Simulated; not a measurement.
# CH2ClI: interaction energy of a dimer with the counterpoise correction

A script is to give the interaction energy of a dimer with the counterpoise correction; the system is CH2ClI. SMILES: ClCI.

Program: the Python package of the program. Level of theory: MP2/def2-SVP. These are calculated values, not measurements.

### Step 1. Starting point

Bond lengths: Cl1–C2 1.742 Å, C2–I3 2.069 Å, C2–H4 1.130 Å, C2–H5 1.108 Å. Angles: Cl1–C2–I3 106.3°, Cl1–C2–H4 111.8°, Cl1–C2–H5 108.9°, I3–C2–H4 109.2°, I3–C2–H5 111.8°, H4–C2–H5 108.8°.

No structure file is read: the coordinates are typed or built in the script.

### Step 2. The code

dimer.py

```python
# -*- coding: utf-8 -*-
'''Binding of a CH2ClI dimer at a trial geometry.'''

import dft as az

BASIS_SET = 'def2-SVP'
METHOD = 'mp2'

FIRST = [
    ('Cl', (-1.3969, 0.1117, 0.9207)),
    ('C', (-0.0405, 0.0988, -0.173)),
    ('I', (1.4545, -0.9799, 0.767)),
    ('H', (0.334, 1.1429, -0.3889)),
    ('H', (-0.3512, -0.3737, -1.1257)),
]
SECOND = [
    ('Cl', (-1.0369, 3.7158, 1.1354)),
    ('C', (-0.6394, 3.4764, -0.5442)),
    ('I', (-1.3542, 5.1357, -1.5532)),
    ('H', (-1.1286, 2.5476, -0.9626)),
    ('H', (0.4596, 3.3772, -0.643)),
]

def energy(atoms, ghosts=()):
    molecule = az.Crystal.molecule()
    for symbol, xyz in atoms:
        molecule = molecule.atom(symbol, xyz)
    calc = (
        molecule.calculation()
        .basis(gaussian=BASIS_SET)
        .correlation(METHOD)
    )
    deck = calc.input()
    if ghosts:
        deck = deck.set(az.key.basis.gaussian.ghost_atoms, [{'symbol': s, 'position_ang': list(xyz)} for s, xyz in ghosts])
    return az.Session.from_dict(deck).plan().execute().report['free_energy_ev']

# monomers in their own basis and in the basis of the dimer
both = energy(FIRST + SECOND)
alone = energy(FIRST) + energy(SECOND)
ghosted = energy(FIRST, SECOND) + energy(SECOND, FIRST)
print(f'dimer {both:.6f} eV')
print(f'interaction, uncorrected   {96.485332 * (both - alone):8.3f} kJ/mol')
print(f'interaction, counterpoise  {96.485332 * (both - ghosted):8.3f} kJ/mol')
print(f'basis-set superposition    {96.485332 * (alone - ghosted):8.3f} kJ/mol')
```

### Step 3. Launch

Run with:

```bash
> python dimer.py
```

Output:

```text
dimer -43286.901008 eV
interaction, uncorrected     -0.649 kJ/mol
interaction, counterpoise     9.701 kJ/mol
basis-set superposition      10.349 kJ/mol
```

It took 15 s on 1 thread of Arm Neoverse V2, shared host; peak memory 0.41 GiB.

Lines on the test bed's own set-up are left out of the output.

A comment line of the script is reworded here; the code is as run.

### Step 4. The engine's runs

From the records of these 5 runs:

| run | system | ghost atoms | energy (eV) | iterations in all | CPU time (s) |
| --- | --- | --- | --- | --- | --- |
| 1 | C2H4Cl2I2 | not set | -43286.9010 | 14 | 6.7 |
| 2 | CH2ClI | not set | -21643.4472 | 14 | 0.85 |
| 3 | CH2ClI | not set | -21643.4471 | 14 | 0.84 |
| 4 | CH2ClI | a list of 5 | -21643.5068 | 14 | 2.9 |
| 5 | CH2ClI | a list of 5 | -21643.4948 | 14 | 3 |

Totals carry meaning only in balanced differences at one level of theory.

### Step 5. Summary of results

| quantity | value |
| --- | --- |
| interaction energy, uncorrected | -0.649 kJ/mol |
| interaction energy, counterpoise | 9.701 kJ/mol |
| runs compared | 5 |

**Reading.** The counterpoise correction turns the binding into repulsion: what looked like attraction was the basis set's error. Uncorrected it is -0.649 kJ/mol, with the counterpoise correction 9.701 kJ/mol; the difference, 10.35 kJ/mol, is the superposition error. The sign changes with the correction, so this basis doesn't settle it. Caveats:
- The dimer is a generated trial pose of unrelaxed monomers, not a minimum, so the figure is no binding energy, and the basis set is small.
- def2 sets replace the cores of elements past krypton by effective core potentials.
